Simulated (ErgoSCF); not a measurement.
# TiO2 (SMILES [O]=[Ti]=[O]) at 4 levels

We compute a comparison of 4 runs (HF/STO-3G, HF/3-21G, HF/def2-SVP, PBE0/def2-SVP) of TiO2. 

The calculation is run with ErgoSCF 3.8.

### Step 1. Starting point

The species is TiO2 (3 atoms), meant as a singlet with charge 0. SMILES: `[O]=[Ti]=[O]`. Geometry: a GFN2-xTB relaxation, a rough one for these elements and not checked as a minimum.

Bond lengths: Ti1–O2 1.630 Å, Ti1–O3 1.630 Å. Angles: O2–Ti1–O3 113.6°.

### Step 2. A single-point energy at HF/STO-3G (run 1)

File mol.xyz:

```xyz
3
O2Ti
Ti     0.004550    -0.005680    -0.594650
O      1.361390    -0.020020     0.307930
O     -1.365930     0.025690     0.286720
```

File ergo.in:

```
set_nthreads("env")
molecule "mol.xyz"
charge = 0
scf.max_number_of_iterations = 120
basis = "STO-3G"
scf.use_diagonalization = 1
scf.output_mulliken_pop = 1
tmpdir = "."
run "HF"
```

The basis set STO-3G is read from a file made from the Basis Set Exchange's data (not shown).

Started as:

```console
$ ergo ergo.in
```

What it wrote:

```text
[...]
INSC SCF_general constructor, number of basis functions: 28
[...]
INSC Energy   1 =       -822.55315463532
[...]
INDE E_LUMO =          0.11556792813
[...]
INSC Energy  19 =       -987.45338279413  ( diff     -0.000000000004093 )
[...]
RESC CONVERGED after  19 iterations.
RESC FINAL ENERGY:       -987.45338279413
[...]
INSC SCF: dipole_moment_x [atomic units] =       0.01954924
INSC SCF: dipole_moment_y [atomic units] =      -0.02437360
INSC SCF: dipole_moment_z [atomic units] =      -2.55316779
[...]
```

It took 4.8 s on 1 thread of Arm Neoverse V1, shared host; peak memory 0.26 GiB.

### Step 3. A single-point energy at HF/3-21G (run 2)

File input.ego:

```
# O2Ti
set_nthreads("env")
scf.output_mulliken_pop = 1
spin_polarization = 0
basis = "3-21G"
scf.max_number_of_iterations = 120
scf.use_diagonalization = 1
tmpdir = "."
molecule_inline
Ti     0.00859825    -0.01073364    -1.12372564
O      2.57265425    -0.03783232     0.58190337
O     -2.58123361     0.04854706     0.54182227
EOF
run "HF"
```

The basis set 3-21G is read from a file made from the Basis Set Exchange's data (not shown).

Started as:

```console
$ ergo < input.ego
```

What it wrote:

```text
[...]
INSC SCF_general constructor, number of basis functions: 45
[...]
INSC Energy   1 =       -606.65227250453
[...]
INDE E_LUMO =         -0.03007219577
[...]
INSC Energy  25 =       -993.12713769303  ( diff     -0.000000000008640 )
[...]
RESC CONVERGED after  25 iterations.
RESC FINAL ENERGY:       -993.12713769303
[...]
INSC SCF: dipole_moment_x [atomic units] =       0.02311473
INSC SCF: dipole_moment_y [atomic units] =      -0.02876726
INSC SCF: dipole_moment_z [atomic units] =      -3.01333742
[...]
```

It took 6.6 s on 1 thread of Arm Neoverse V1, shared host; peak memory 0.26 GiB.

### Step 4. A single-point energy at HF/def2-SVP (run 3)

mol.xyz is that of step 2.

File job.ego:

```
set_nthreads(1)
molecule "mol.xyz"
scf.max_number_of_iterations = 120
tmpdir = "."
scf.use_diagonalization = 1
scf.output_mulliken_pop = 1
basis = "def2-SVP"
run "HF"
```

The basis set def2-SVP is read from a file made from the Basis Set Exchange's data (not shown).

Started as:

```console
$ ergo < job.ego
```

What it wrote:

```text
[...]
INSC SCF_general constructor, number of basis functions: 59
[...]
INSC Energy   1 =       -491.47394756483
[...]
INDE E_LUMO =         -0.02325684909
[...]
INSC Energy  27 =       -997.86090160150  ( diff      0.000000000000682 )
[...]
RESC CONVERGED after  27 iterations.
RESC FINAL ENERGY:       -997.86090160150
[...]
INSC SCF: dipole_moment_x [atomic units] =       0.02376147
INSC SCF: dipole_moment_y [atomic units] =      -0.02956257
INSC SCF: dipole_moment_z [atomic units] =      -3.09662965
[...]
```

Wall time 40 s (1 thread of Arm Neoverse V1, shared host); peak memory 0.26 GiB.

### Step 5. The energy at PBE0/def2-SVP (run 4)

File input.ego:

```
set_nthreads(1)
molecule_inline Angstrom
Ti       0.004550      -0.005680      -0.594650
O        1.361390      -0.020020       0.307930
O       -1.365930       0.025690       0.286720
EOF
scf.use_diagonalization = 1
basis = "def2-SVP"
scf.output_mulliken_pop = 1
tmpdir = "."
scf.max_number_of_iterations = 120
XC.radint = 1e-11
XC.sparse_mode = 0
XC.angint = 41
run "PBE0"
```

The basis set def2-SVP is read from a file made from the Basis Set Exchange's data (not shown).

Started as:

```console
$ ergo < input.ego
```

What it wrote:

```text
[...]
INDF Weighted mixed functional:
[...]
INSC Energy   1 =       -501.90743569105
[...]
INDE E_LUMO =         -0.09119914500
[...]
INSC Energy  65 =       -999.35574212334  ( diff      0.000000000000682 )
[...]
RESC CONVERGED after  65 iterations.
RESC FINAL ENERGY:       -999.35574212334
[...]
INSC SCF: dipole_moment_x [atomic units] =       0.01980926
INSC SCF: dipole_moment_y [atomic units] =      -0.02465826
INSC SCF: dipole_moment_z [atomic units] =      -2.58295034
[...]
```

It took 1.7 min on 1 thread of Arm Neoverse V1, shared host; peak memory 0.26 GiB.

### Step 6. All runs side by side

| run | level | integration grid | radint | energy (Eh) | dipole moment (D) | wall time |
| --- | --- | --- | --- | --- | --- | --- |
| 1 | HF/STO-3G | – | – | -987.453383 | 6.49 | 4.8 s |
| 2 | HF/3-21G | – | – | -993.127138 | 7.66 | 6.6 s |
| 3 | HF/def2-SVP | – | – | -997.860902 | 7.87 | 40 s |
| 4 | PBE0/def2-SVP | Turbo | 1e-11 | -999.355742 | 6.57 | 1.7 min |

### Step 7. Summary of results

| quantity | value |
| --- | --- |
| run 4: total energy | -999.35574 Eh |
| run 4: dipole moment | 6.57 D |

What this shows: The dipole moment (its size) runs from 6.49 D (HF/STO-3G) to 7.87 D (HF/def2-SVP). In run 1 the basis is minimal, so the values are rough. All runs together took 2.6 min, the longest 1.7 min.
